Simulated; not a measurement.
**AcSe (rocksalt): the equilibrium volume**

At what volume is AcSe (rocksalt) free of pressure? The start comes from a prototype table, not from a measured structure.

Computed with an electronic-structure code (DFT r²SCAN, scalar-relativistic, plane waves, PAW (the target; the first runs use scalar-relativistic PBE), unless a step's input says otherwise).

## (1) Starting point

Symmetry: Fm-3m, No. 225, cubic system. The conventional cell has a = 6.770 Å, b = 6.770 Å, c = 6.770 Å, α = 90.00°, β = 90.00°, γ = 90.00°. Ac (site symmetry m-3m) is surrounded by 6 Se at 3.38 Å. Se (site symmetry m-3m) has 6 Ac at 3.38 Å as nearest neighbours.

Coordinates:

```
CELL_PARAMETERS angstrom
0.00000 3.38495 3.38495
3.38495 0.00000 3.38495
3.38495 3.38495 0.00000
ATOMIC_POSITIONS crystal
Ac 0.50000 0.50000 0.50000
Se 0.00000 0.00000 0.00000
```

## (2) At the starting volume (PBE, 6×6×6 mesh)

The input, input.yaml:

```yaml
crystal:
  lattice:
    - [0.0, 3.3849452909, 3.3849452909]
    - [3.3849452909, 0.0, 3.3849452909]
    - [3.3849452909, 3.3849452909, 0.0]
  atoms:
    - { symbol: Ac, position: [0.5, 0.5, 0.5] }
    - { symbol: Se, position: [0.0, 0.0, 0.0] }
basis:
  ecutwfc: 600
  ecutrho_ratio: 5
kpoints:
  mp_grid: { grid: [6, 6, 6] }
hamiltonian:
  xc: pbe
scf:
  occupations: { method: gaussian, width: 0.05 }
output:
  forces: true
  stress: true
  eigenvalues: true
```

The run is started by

```sh
> dft run input.yaml --threads 4 --pin off --max-ram 8192MiB --backend cpu --events-out ev --progress --plain --runs-dir out
```

The log of the run (excerpt; [...] marks lines left out):

```text
Warning: RAYON_NUM_THREADS=4 ignored (pool sized by the plan → 4); use --threads N
[...]
Pseudopotentials: kind: paw
Pseudopotential: Ac, paw, valence charge 21, recommended cutoff 590 eV (normal), Ac.paw
Pseudopotential: Se, paw, valence charge 16, recommended cutoff 420 eV (normal), Se.paw
Functional definition: PBE
[...]
Crystal: 2 atoms, lattice volume = 77.568 Å³
Basis set: ecut = 600 eV, 2637 PW (Γ), exchange–correlation on 90×90×90 points (8 copies of the dense FFT grid, shifted against one another)
Bands: 23, of which v1, the nominal top of the filled ones, is band 19 counted from 1 (18 counted from 0)
Symmetry: 48 space group operations
Space group: Fm-3m (ITA 225), of the structure as read, at distance tolerance 4.3e-5 Å
k-points: 16 of 216
[...]
SCF iter   1: F=—  HF=-21509.468553 eV  |F-HF|=—  |Δ(HF+E_count)|=         —  Δρ=6.61e-2  dr2=7.59e0  ethr=3.10e-3  ⟨swp⟩=10.4  Hψ=2250  notcnv=0
[...]
SCF iter   9: F=-21506.986950 eV  HF=-21506.986950 eV  |F-HF|=3.35e-8  |Δ(HF+E_count)|=   8.73e-8  Δρ=4.19e-6  dr2=4.10e-8  ethr=2.70e-10  ⟨swp⟩=10.8  Hψ=2127  notcnv=0
[...]
SCF converged after 9 iterations
Free energy (F): -21506.986950 eV
[...]
E sigma→0 (E₀):  -21506.985618 eV
Entropy (-TS):   -0.002664 eV (-1.332 meV/atom)
Fermi energy:    10.529212 eV
[...]
--- Forces (eV/Å), atoms counted from 1 ---
  atom   1  Ac     0.00000000    -0.00000000     0.00000000
  atom   2  Se    -0.00000000    -0.00000000    -0.00000000
[...]
--- Stress (GPa, compression-positive) ---
       -7.754571       0.000000      -0.000000
        0.000000      -7.754571      -0.000000
        0.000000       0.000000      -7.754571
  P = ⅓ Tr σ = -7.7546 GPa (-77.546 kbar)
--- Band table (eV; the first three rows and the last of 16) ---
  k-point 0: bands = ["-65.4460", "-65.4460", "-65.4415", "-65.4415", "-65.4415", "-37.8701", "-37.8701", "-37.8656", "-37.8656", "-37.8656", "-26.1152", "-5.6557", "-5.6557", "-5.6557", "-3.1129", "7.5657", "7.5657", "7.5657", "9.5622", "10.8772", "10.8772", "10.8772", "11.6815"]
[...]
```

Run time: 1.2 s. Hardware: 4 threads of Arm Neoverse V1, shared host; peak memory 0.54 GiB.

In short: volume 38.784 Å³/atom, pressure -7.75 GPa, no gap.

## (3) Volume 36.845 Å³/atom (PBE, 6×6×6 mesh)

Changes to input.yaml since step 2:

```diff
@@ -2,5 +2,5 @@
   lattice:
-    - [0.0, 3.3849452909, 3.3849452909]
-    - [3.3849452909, 0.0, 3.3849452909]
-    - [3.3849452909, 3.3849452909, 0.0]
+    - [0.0, 3.3275622512, 3.3275622512]
+    - [3.3275622512, 0.0, 3.3275622512]
+    - [3.3275622512, 3.3275622512, 0.0]
   atoms:
```

The run is started by

```sh
> dft run input.yaml --threads 4 --pin off --max-ram 8192MiB --backend cpu --events-out ev --progress --plain --runs-dir out
```

The log of the run (excerpt; [...] marks lines left out):

```text
Warning: RAYON_NUM_THREADS=4 ignored (pool sized by the plan → 4); use --threads N
[...]
[... 4 set-up lines as earlier in the session ...]
[...]
Crystal: 2 atoms, lattice volume = 73.690 Å³
Basis set: ecut = 600 eV, 2445 PW (Γ), exchange–correlation on 90×90×90 points (8 copies of the dense FFT grid, shifted against one another)
Bands: 23, of which v1, the nominal top of the filled ones, is band 19 counted from 1 (18 counted from 0)
[... 1 set-up line as earlier in the session ...]
Space group: Fm-3m (ITA 225), of the structure as read, at distance tolerance 4.2e-5 Å
k-points: 16 of 216
[...]
SCF iter   1: F=—  HF=-21509.628634 eV  |F-HF|=—  |Δ(HF+E_count)|=         —  Δρ=6.72e-2  dr2=7.28e0  ethr=3.10e-3  ⟨swp⟩=10.4  Hψ=2226  notcnv=0
[...]
SCF iter   9: F=-21507.163383 eV  HF=-21507.163383 eV  |F-HF|=5.81e-9  |Δ(HF+E_count)|=   1.12e-7  Δρ=1.88e-6  dr2=6.26e-9  ethr=2.70e-10  ⟨swp⟩=10.9  Hψ=2180  notcnv=0
[...]
SCF converged after 9 iterations
Free energy (F): -21507.163383 eV
[...]
E sigma→0 (E₀):  -21507.162564 eV
Entropy (-TS):   -0.001638 eV (-0.819 meV/atom)
Fermi energy:    11.260371 eV
[...]
--- Forces (eV/Å), atoms counted from 1 ---
  atom   1  Ac     0.00000000     0.00000000     0.00000000
  atom   2  Se    -0.00000000    -0.00000000    -0.00000000
[...]
--- Stress (GPa, compression-positive) ---
       -6.663782       0.000000      -0.000000
        0.000000      -6.663782       0.000000
       -0.000000       0.000000      -6.663782
  P = ⅓ Tr σ = -6.6638 GPa (-66.638 kbar)
--- Band table (eV; the first three rows and the last of 16) ---
  k-point 0: bands = ["-64.5966", "-64.5966", "-64.5918", "-64.5918", "-64.5918", "-37.2629", "-37.2629", "-37.2576", "-37.2576", "-37.2576", "-25.2919", "-4.8495", "-4.8495", "-4.8495", "-2.5967", "8.1546", "8.1546", "8.1546", "10.3745", "11.5127", "11.5127", "11.5127", "12.3758"]
[...]
```

Wall time 1.2 s (4 threads of Arm Neoverse V1, shared host); peak memory 0.52 GiB.

In short: volume 36.845 Å³/atom, pressure -6.66 GPa, a metal on this mesh.

## (4) Stepping to 35.003 Å³/atom (PBE, 6×6×6 mesh)

Changes to input.yaml since step 3:

```diff
@@ -2,5 +2,5 @@
   lattice:
-    - [0.0, 3.3275622512, 3.3275622512]
-    - [3.3275622512, 0.0, 3.3275622512]
-    - [3.3275622512, 3.3275622512, 0.0]
+    - [0.0, 3.2711519934, 3.2711519934]
+    - [3.2711519934, 0.0, 3.2711519934]
+    - [3.2711519934, 3.2711519934, 0.0]
   atoms:
```

The run is started by

```sh
> dft run input.yaml --threads 4 --pin off --max-ram 8192MiB --backend cpu --events-out ev --progress --plain --runs-dir out
```

The log of the run (excerpt; [...] marks lines left out):

```text
Warning: RAYON_NUM_THREADS=4 ignored (pool sized by the plan → 4); use --threads N
[...]
[... 4 set-up lines as earlier in the session ...]
[...]
Crystal: 2 atoms, lattice volume = 70.006 Å³
Basis set: ecut = 600 eV, 2277 PW (Γ), exchange–correlation on 90×90×90 points (8 copies of the dense FFT grid, shifted against one another)
Bands: 23, of which v1, the nominal top of the filled ones, is band 19 counted from 1 (18 counted from 0)
[... 1 set-up line as earlier in the session ...]
Space group: Fm-3m (ITA 225), of the structure as read, at distance tolerance 4.1e-5 Å
k-points: 16 of 216
[...]
SCF iter   1: F=—  HF=-21509.741189 eV  |F-HF|=—  |Δ(HF+E_count)|=         —  Δρ=6.83e-2  dr2=7.00e0  ethr=3.10e-3  ⟨swp⟩=10.2  Hψ=2182  notcnv=0
[...]
SCF iter   9: F=-21507.299840 eV  HF=-21507.299840 eV  |F-HF|=5.04e-9  |Δ(HF+E_count)|=   3.23e-7  Δρ=2.59e-6  dr2=8.02e-9  ethr=2.70e-10  ⟨swp⟩=10.4  Hψ=2261  notcnv=0
[...]
SCF converged after 9 iterations
Free energy (F): -21507.299840 eV
[...]
E sigma→0 (E₀):  -21507.299350 eV
Entropy (-TS):   -0.000979 eV (-0.490 meV/atom)
Fermi energy:    12.046712 eV
[...]
--- Forces (eV/Å), atoms counted from 1 ---
  atom   1  Ac     0.00000000    -0.00000000     0.00000000
  atom   2  Se    -0.00000000     0.00000000     0.00000000
[...]
--- Stress (GPa, compression-positive) ---
       -5.140398       0.000000       0.000000
        0.000000      -5.140398       0.000000
       -0.000000       0.000000      -5.140398
  P = ⅓ Tr σ = -5.1404 GPa (-51.404 kbar)
--- Band table (eV; the first three rows and the last of 16) ---
  k-point 0: bands = ["-63.7140", "-63.7140", "-63.7084", "-63.7084", "-63.7084", "-36.6288", "-36.6288", "-36.6227", "-36.6227", "-36.6227", "-24.4398", "-4.0149", "-4.0149", "-4.0149", "-2.0574", "8.7737", "8.7737", "8.7737", "11.2340", "12.1715", "12.1715", "12.1716", "13.0973"]
[...]
```

It took 1.2 s on 4 threads of Arm Neoverse V1, shared host; peak memory 0.51 GiB.

This gives: volume 35.003 Å³/atom, pressure -5.14 GPa, metallic.

## (5) Next volume: 33.253 Å³/atom (PBE, 6×6×6 mesh)

Changes to input.yaml since step 4:

```diff
@@ -2,5 +2,5 @@
   lattice:
-    - [0.0, 3.2711519934, 3.2711519934]
-    - [3.2711519934, 0.0, 3.2711519934]
-    - [3.2711519934, 3.2711519934, 0.0]
+    - [0.0, 3.2156980264, 3.2156980264]
+    - [3.2156980264, 0.0, 3.2156980264]
+    - [3.2156980264, 3.2156980264, 0.0]
   atoms:
```

The run is started by

```sh
> dft run input.yaml --threads 4 --pin off --max-ram 8192MiB --backend cpu --events-out ev --progress --plain --runs-dir out
```

The log of the run (excerpt; [...] marks lines left out):

```text
Warning: RAYON_NUM_THREADS=4 ignored (pool sized by the plan → 4); use --threads N
[...]
[... 4 set-up lines as earlier in the session ...]
[...]
Crystal: 2 atoms, lattice volume = 66.505 Å³
Basis set: ecut = 600 eV, 2229 PW (Γ), exchange–correlation on 90×90×90 points (8 copies of the dense FFT grid, shifted against one another)
Bands: 23, of which v1, the nominal top of the filled ones, is band 19 counted from 1 (18 counted from 0)
[... 2 set-up lines as earlier in the session ...]
k-points: 16 of 216
[...]
SCF iter   1: F=—  HF=-21509.799558 eV  |F-HF|=—  |Δ(HF+E_count)|=         —  Δρ=6.95e-2  dr2=6.72e0  ethr=3.10e-3  ⟨swp⟩=9.9  Hψ=2164  notcnv=0
[...]
SCF iter   9: F=-21507.390554 eV  HF=-21507.390554 eV  |F-HF|=1.52e-9  |Δ(HF+E_count)|=   1.60e-7  Δρ=1.73e-6  dr2=2.64e-9  ethr=2.70e-10  ⟨swp⟩=9.6  Hψ=2164  notcnv=0
[...]
SCF converged after 9 iterations
Free energy (F): -21507.390554 eV
[...]
E sigma→0 (E₀):  -21507.390289 eV
Entropy (-TS):   -0.000529 eV (-0.264 meV/atom)
Fermi energy:    12.792681 eV
[...]
--- Forces (eV/Å), atoms counted from 1 ---
  atom   1  Ac     0.00000000    -0.00000000     0.00000000
  atom   2  Se    -0.00000000     0.00000000     0.00000000
[...]
--- Stress (GPa, compression-positive) ---
       -3.011255       0.000000      -0.000000
        0.000000      -3.011255      -0.000000
       -0.000000       0.000000      -3.011255
  P = ⅓ Tr σ = -3.0113 GPa (-30.113 kbar)
--- Band table (eV; the first three rows and the last of 16) ---
  k-point 0: bands = ["-62.7984", "-62.7984", "-62.7924", "-62.7924", "-62.7924", "-35.9500", "-35.9500", "-35.9429", "-35.9429", "-35.9429", "-23.5602", "-3.1527", "-3.1527", "-3.1527", "-1.4843", "9.4314", "9.4314", "9.4314", "12.1440", "12.8552", "12.8552", "12.8552", "13.8476"]
[...]
```

It took 1.2 s on 4 threads of Arm Neoverse V1, shared host; peak memory 0.5 GiB.

This gives: volume 33.253 Å³/atom, pressure -3.01 GPa, metallic.

## (6) Next volume: 31.590 Å³/atom (PBE, 6×6×6 mesh)

Changes to input.yaml since step 5:

```diff
@@ -2,5 +2,5 @@
   lattice:
-    - [0.0, 3.2156980264, 3.2156980264]
-    - [3.2156980264, 0.0, 3.2156980264]
-    - [3.2156980264, 3.2156980264, 0.0]
+    - [0.0, 3.1611841387, 3.1611841387]
+    - [3.1611841387, 0.0, 3.1611841387]
+    - [3.1611841387, 3.1611841387, 0.0]
   atoms:
```

The run is started by

```sh
> dft run input.yaml --threads 4 --pin off --max-ram 8192MiB --backend cpu --events-out ev --progress --plain --runs-dir out
```

The log of the run (excerpt; [...] marks lines left out):

```text
Warning: RAYON_NUM_THREADS=4 ignored (pool sized by the plan → 4); use --threads N
[...]
[... 4 set-up lines as earlier in the session ...]
[...]
Crystal: 2 atoms, lattice volume = 63.180 Å³
Basis set: ecut = 600 eV, 2085 PW (Γ), exchange–correlation on 80×80×80 points (8 copies of the dense FFT grid, shifted against one another)
Bands: 23, of which v1, the nominal top of the filled ones, is band 19 counted from 1 (18 counted from 0)
[... 1 set-up line as earlier in the session ...]
Space group: Fm-3m (ITA 225), of the structure as read, at distance tolerance 4.0e-5 Å
k-points: 16 of 216
[...]
SCF iter   1: F=—  HF=-21509.797990 eV  |F-HF|=—  |Δ(HF+E_count)|=         —  Δρ=7.07e-2  dr2=6.47e0  ethr=3.10e-3  ⟨swp⟩=9.6  Hψ=2166  notcnv=0
[...]
SCF iter   8: F=-21507.424777 eV  HF=-21507.424777 eV  |F-HF|=2.90e-8  |Δ(HF+E_count)|=   1.61e-6  Δρ=5.06e-6  dr2=3.32e-8  ethr=2.70e-10  ⟨swp⟩=8.1  Hψ=2232  notcnv=0
[...]
SCF converged after 8 iterations
Free energy (F): -21507.424777 eV
[...]
E sigma→0 (E₀):  -21507.424292 eV
Entropy (-TS):   -0.000969 eV (-0.485 meV/atom)
Fermi energy:    13.511752 eV
[...]
--- Forces (eV/Å), atoms counted from 1 ---
  atom   1  Ac     0.00000000    -0.00000000     0.00000000
  atom   2  Se    -0.00000000     0.00000000    -0.00000000
[...]
--- Stress (GPa, compression-positive) ---
       -0.138512      -0.000000       0.000000
       -0.000000      -0.138512       0.000000
        0.000000       0.000000      -0.138512
  P = ⅓ Tr σ = -0.1385 GPa (-1.385 kbar)
--- Band table (eV; the first three rows and the last of 16) ---
  k-point 0: bands = ["-61.8487", "-61.8487", "-61.8424", "-61.8424", "-61.8424", "-35.2282", "-35.2282", "-35.2202", "-35.2202", "-35.2202", "-22.6527", "-2.2621", "-2.2621", "-2.2621", "-0.8777", "10.1275", "10.1275", "10.1275", "13.1063", "13.5648", "13.5648", "13.5648", "14.6282"]
[...]
```

Wall time 1.1 s (4 threads of Arm Neoverse V1, shared host); peak memory 0.48 GiB.

In short: volume 31.590 Å³/atom, pressure -0.14 GPa, no gap.

## (7) First run at r²SCAN

Changes to input.yaml since step 6:

```diff
@@ -12,5 +12,5 @@
 kpoints:
-  mp_grid: { grid: [6, 6, 6] }
+  mp_grid: { grid: [10, 10, 10] }
 hamiltonian:
-  xc: pbe
+  xc: r2scan
 scf:
```

The run is started by

```sh
> dft run input.yaml --threads 4 --pin off --max-ram 8192MiB --backend cpu --events-out ev --progress --plain --runs-dir out
```

The log of the run (excerpt; [...] marks lines left out):

```text
Warning: RAYON_NUM_THREADS=4 ignored (pool sized by the plan → 4); use --threads N
[...]
[... 2 set-up lines as earlier in the session ...]
Pseudopotential: Se, paw, valence charge 16, recommended cutoff 500 eV (meta_gga), Se.paw
Functional definition: r2SCAN
[...]
Crystal: 2 atoms, lattice volume = 63.180 Å³
Basis set: ecut = 600 eV, 2085 PW (Γ), exchange–correlation on 160×160×160 points (64 copies of the dense FFT grid, shifted against one another)
Bands: 23, of which v1, the nominal top of the filled ones, is band 19 counted from 1 (18 counted from 0)
[... 2 set-up lines as earlier in the session ...]
k-points: 47 of 1000
[...]
SCF iter   1: F=—  HF=-21526.715767 eV  |F-HF|=—  |Δ(HF+E_count)|=         —  Δρ=6.29e-2  dr2=4.72e0  dr2_τ=2.60e-2  ethr=3.10e-3  ⟨swp⟩=10.1  Hψ=6731  notcnv=0
[...]
SCF iter   9: F=-21525.128805 eV  HF=-21525.128805 eV  |F-HF|=1.74e-8  |Δ(HF+E_count)|=   6.08e-7  Δρ=4.03e-6  dr2=7.67e-9  dr2_τ=1.74e-10  ethr=2.70e-10  ⟨swp⟩=11.1  Hψ=6543  notcnv=0
[...]
SCF converged after 9 iterations
Free energy (F): -21525.128805 eV
[...]
E sigma→0 (E₀):  -21525.128534 eV
Entropy (-TS):   -0.000543 eV (-0.272 meV/atom)
Fermi energy:    13.662012 eV
[...]
--- Forces (eV/Å), atoms counted from 1 ---
  atom   1  Ac     0.00000000    -0.00000000    -0.00000000
  atom   2  Se    -0.00000000    -0.00000000     0.00000000
[...]
--- Stress (GPa, compression-positive) ---
       -0.175250      -0.000000      -0.000000
        0.000000      -0.175250       0.000000
       -0.000000       0.000000      -0.175250
  P = ⅓ Tr σ = -0.1752 GPa (-1.752 kbar)
--- Band table (eV; the first three rows and the last of 47) ---
[... band rows left out ...]
[...]
```

Run time: 4.4 s. Hardware: 4 threads of Arm Neoverse V1, shared host; peak memory 0.79 GiB.

In short: volume 31.590 Å³/atom, pressure -0.18 GPa, a metal on this mesh.

## (8) Stepping to 31.464 Å³/atom

Changes to input.yaml since step 7:

```diff
@@ -2,5 +2,5 @@
   lattice:
-    - [0.0, 3.1611841387, 3.1611841387]
-    - [3.1611841387, 0.0, 3.1611841387]
-    - [3.1611841387, 3.1611841387, 0.0]
+    - [0.0, 3.1569635941, 3.1569635941]
+    - [3.1569635941, 0.0, 3.1569635941]
+    - [3.1569635941, 3.1569635941, 0.0]
   atoms:
```

The run is started by

```sh
> dft run input.yaml --threads 4 --pin off --max-ram 8192MiB --backend cpu --events-out ev --progress --plain --runs-dir out
```

The log of the run (excerpt; [...] marks lines left out):

```text
Warning: RAYON_NUM_THREADS=4 ignored (pool sized by the plan → 4); use --threads N
[...]
[... 4 set-up lines as earlier in the session ...]
[...]
Crystal: 2 atoms, lattice volume = 62.927 Å³
Basis set: ecut = 600 eV, 2085 PW (Γ), exchange–correlation on 160×160×160 points (64 copies of the dense FFT grid, shifted against one another)
Bands: 23, of which v1, the nominal top of the filled ones, is band 19 counted from 1 (18 counted from 0)
[... 2 set-up lines as earlier in the session ...]
k-points: 47 of 1000
[...]
SCF iter   1: F=—  HF=-21526.713584 eV  |F-HF|=—  |Δ(HF+E_count)|=         —  Δρ=6.30e-2  dr2=4.71e0  dr2_τ=2.60e-2  ethr=3.10e-3  ⟨swp⟩=10.2  Hψ=6768  notcnv=0
[...]
SCF iter   9: F=-21525.128875 eV  HF=-21525.128875 eV  |F-HF|=1.63e-8  |Δ(HF+E_count)|=   5.97e-7  Δρ=3.95e-6  dr2=7.36e-9  dr2_τ=1.68e-10  ethr=2.70e-10  ⟨swp⟩=10.9  Hψ=6429  notcnv=0
[...]
SCF converged after 9 iterations
Free energy (F): -21525.128875 eV
[...]
E sigma→0 (E₀):  -21525.128602 eV
Entropy (-TS):   -0.000545 eV (-0.273 meV/atom)
Fermi energy:    13.719226 eV
[...]
--- Forces (eV/Å), atoms counted from 1 ---
  atom   1  Ac     0.00000000    -0.00000000     0.00000000
  atom   2  Se    -0.00000000     0.00000000    -0.00000000
[...]
--- Stress (GPa, compression-positive) ---
        0.090115       0.000000      -0.000000
        0.000000       0.090115       0.000000
       -0.000000      -0.000000       0.090115
  P = ⅓ Tr σ = 0.0901 GPa (0.901 kbar)
--- Band table (eV; the first three rows and the last of 47) ---
  k-point 0: bands = ["-63.3108", "-63.3108", "-63.3066", "-63.3066", "-63.3066", "-36.0215", "-36.0215", "-36.0134", "-36.0134", "-36.0134", "-23.5625", "-2.7829", "-2.7829", "-2.7829", "-1.4099", "9.9582", "9.9582", "9.9582", "13.7313", "13.8675", "13.8675", "13.8675", "15.0046"]
[...]
```

Run time: 4.4 s. Hardware: 4 threads of Arm Neoverse V1, shared host; peak memory 0.79 GiB.

Read off: volume 31.464 Å³/atom, pressure 0.09 GPa, a metal on this mesh.

## (9) The way to zero pressure

```tsv
step	level	mesh	relaxed	volume (Å³/atom)	pressure (GPa)
2	PBE	6×6×6	nothing	38.784	-7.75
3	PBE	6×6×6	nothing	36.845	-6.66
4	PBE	6×6×6	nothing	35.003	-5.14
5	PBE	6×6×6	nothing	33.253	-3.01
6	PBE	6×6×6	nothing	31.590	-0.14
7	r²SCAN	10×10×10	nothing	31.590	-0.18
8	r²SCAN	10×10×10	nothing	31.464	0.09
```

How the cell compares, before and after:

| cell as typed | before | after | change |
| --- | --- | --- | --- |
| a (Å) | 4.787 | 4.465 | -6.7 % |
| b (Å) | 4.787 | 4.465 | -6.7 % |
| c (Å) | 4.787 | 4.465 | -6.7 % |
| volume (Å³/atom) | 38.784 | 31.464 | -18.9 % |
| shortest distance (Å) | 3.385 | 3.157 | -6.7 % |
| space group | Fm-3m | Fm-3m | same |

## (10) Summary of results

```
         quantity                                                                      value
           volume                                                             31.464 Å³/atom
         pressure                                                                   0.09 GPa
conventional cell  a = 6.314 Å, b = 6.314 Å, c = 6.314 Å, α = 90.00°, β = 90.00°, γ = 90.00°
  gap on the mesh                                                               none (metal)
```

Over the 7 runs shown the cell moved from 38.78 to 31.46 Å³/atom, a change of -18.9 %, where the pressure is zero within 0.09 GPa. Spin–orbit coupling is left out, though the cell holds Ac; in elements this heavy it can shift levels and gaps by tenths of an eV. Spin polarisation wasn't allowed in this run.
